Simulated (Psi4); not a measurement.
# UHSE06/def2-TZVPPD (core potential) run of doublet TlBr−

Wanted: energy and forces of doublet TlBr−. 

The results are computed with Psi4 1.11.

## 1. The system as given

TlBr−: 2 atoms, total charge -1, spin state doublet. As SMILES of the parent species, `[Br][Tl]`. The bond length is the one measured for the parent species. That shape belongs to the parent species and isn't relaxed for this state.

Bond lengths: Br1–Tl2 2.618 Å.

## 2. Energy and forces at UHSE06/def2-TZVPPD (core potential)

Contents of brtl.xyz:

```xyz
2
BrTl
Br     0.000000     0.000000     0.000000
Tl     0.000000     0.000000     2.618191
```

Contents of calc.py:

```python
import psi4

psi4.set_memory('1600 MB')
psi4.set_num_threads(1)
psi4.core.set_output_file('run.log', False)

with open('brtl.xyz') as f:
    atoms = ''.join(f.readlines()[2:])
mol = psi4.geometry('-1 2\n' + atoms + 'symmetry c1')

psi4.set_options({
    'basis': 'def2-TZVPPD',
    'reference': 'uks',
    'puream': True,
    'e_convergence': 1e-09,
    'd_convergence': 1e-08,
    'scf_type': 'pk',
    'dft_radial_points': 99,
    'dft_spherical_points': 590,
    'maxiter': 100,
})

result, w = psi4.gradient('hse06', return_wfn=True)
psi4.oeprop(w, 'QUADRUPOLE', 'LOWDIN_CHARGES', 'DIPOLE', title='HSE06')
print('gradient / Eh bohr^-1')
print(result.np.round(6))
print(f'energy = {w.energy():.10f} Eh')
for k, v in sorted(psi4.core.scalar_variables().items()):
    print(f'{k:45s} {v:18.10f}')
```

Command:

```
$ python calc.py
```

run.log:

```text
[...]
    !!!  WARNING: ECP capability is in beta. Please check occupations closely.  !!!
[...]
  Running in c1 symmetry.
[...]
  Nuclear repulsion =  148.554956396401195
[...]
  Multiplicity = 2
[...]
  Nalpha       = 29
  Nbeta        = 28
[...]
    Number of basis functions: 113
[...]
   @UKS iter   1: -2745.82552710374557   -1.81912e+00   1.48300e-02 DIIS/ADIIS
[...]
   @UKS iter  14: -2746.45278745108635   -1.36424e-10   1.33637e-09 DIIS
[...]
   @S^2 Observed:                7.522005285E-01
[...]
    Orbital Energies [Eh]
    ---------------------
    Alpha Occupied:
       1A   -483.034276     2A    -62.426811     3A    -56.190252
       4A    -56.189697     5A    -56.189490     6A     -8.549851
       7A     -6.352032     8A     -6.350041     9A     -6.349288
      10A     -4.842647    11A     -2.809508    12A     -2.804398
      13A     -2.803337    14A     -2.436259    15A     -2.435770
      16A     -2.435109    17A     -2.433451    18A     -2.433396
      19A     -0.560856    20A     -0.448270    21A     -0.448228
      22A     -0.446282    23A     -0.442170    24A     -0.440282
      25A     -0.219308    26A     -0.102830    27A     -0.102567
      28A     -0.081790    29A      0.057099
    Alpha Virtual:
[...]
  @UKS Final Energy: -2746.45278745108635
   => Energetics <=
    Nuclear Repulsion Energy =            148.5549563964011952
    One-Electron Energy =               -4192.3390029081747343
    Two-Electron Energy =                1378.4372902717059333
    DFT Exchange-Correlation Energy =     -81.1060312110184327
    Empirical Dispersion Energy =           0.0000000000000000
    VV10 Nonlocal Energy =                  0.0000000000000000
    Total Energy =                      -2746.4527874510858965
[...]
  -Total Gradient:
     Atom            X                  Y                   Z
    ------   -----------------  -----------------  -----------------
       1       -0.000000001177     0.000000000722     0.026697969116
       2        0.000000003360    -0.000000013554    -0.026743483194
[...]
 Multipole Moments:
 ------------------------------------------------------------------------------------
     Multipole            Electronic (a.u.)      Nuclear  (a.u.)        Total (a.u.)
 ------------------------------------------------------------------------------------
 L = 1.  Multiply by 2.5417464519 to convert [e a0] to [Debye]
 Dipole X            :          0.0000005            0.0000000            0.0000005
 Dipole Y            :         -0.0000002            0.0000000           -0.0000002
 Dipole Z            :         96.7360823          -96.1467642            0.5893181
 Magnitude           :                                                    0.5893181
 L = 2.  Multiply by 1.3450342976 to convert [e a0^2] to [Debye ang]
 Quadrupole XX       :        -45.3476378            0.0000000          -45.3476378
 Quadrupole XY       :          3.2763793            0.0000000            3.2763793
[...]
```

Standard output:

```text
gradient / Eh bohr^-1
[[-0.        0.        0.026698]
 [ 0.       -0.       -0.026743]]
energy = -2746.4527874511 Eh
CURRENT ENERGY                                  -2746.4527874511
CURRENT REFERENCE ENERGY                        -2746.4527874511
DD SOLVATION ENERGY                                 0.0000000000
DFT FUNCTIONAL TOTAL ENERGY                     -2746.4527874511
DFT TOTAL ENERGY                                -2746.4527874511
DFT VV10 ENERGY                                     0.0000000000
DFT XC ENERGY                                     -81.1060312110
GRID ELECTRONS ALPHA                               28.9999997309
GRID ELECTRONS BETA                                27.9999997352
GRID ELECTRONS TOTAL                               56.9999994661
NUCLEAR REPULSION ENERGY                          148.5549563964
ONE-ELECTRON ENERGY                             -4192.3390029082
PCM POLARIZATION ENERGY                             0.0000000000
PE ENERGY                                           0.0000000000
SCF ITERATION ENERGY                            -2746.4527874511
SCF ITERATIONS                                     14.0000000000
SCF TOTAL ENERGY                                -2746.4527874511
TWO-ELECTRON ENERGY                              1378.4372902717
XC GRID RADIAL POINTS                              99.0000000000
XC GRID SPHERICAL POINTS                          590.0000000000
XC GRID TOTAL POINTS                           110941.0000000000
```

It took 2.8 min on 1 thread of Intel Xeon at 2.50GHz (Skylake/Cascade Lake), shared host; peak memory 0.82 GiB.

## 3. Summary of results

Level: UHSE06/def2-TZVPPD (core potential).

| quantity | value |
| --- | --- |
| total energy | -2746.45279 Eh |
| HOMO energy (highest over α and β) | 1.55 eV |
| LUMO energy (lowest over α and β) | 2.23 eV |
| ⟨S²⟩ | 0.752 |
| largest force on an atom | 1.375 eV/Å |

**Reading.** The HOMO lies at positive energy, 1.55 eV; only total energies tell whether the electron is bound.
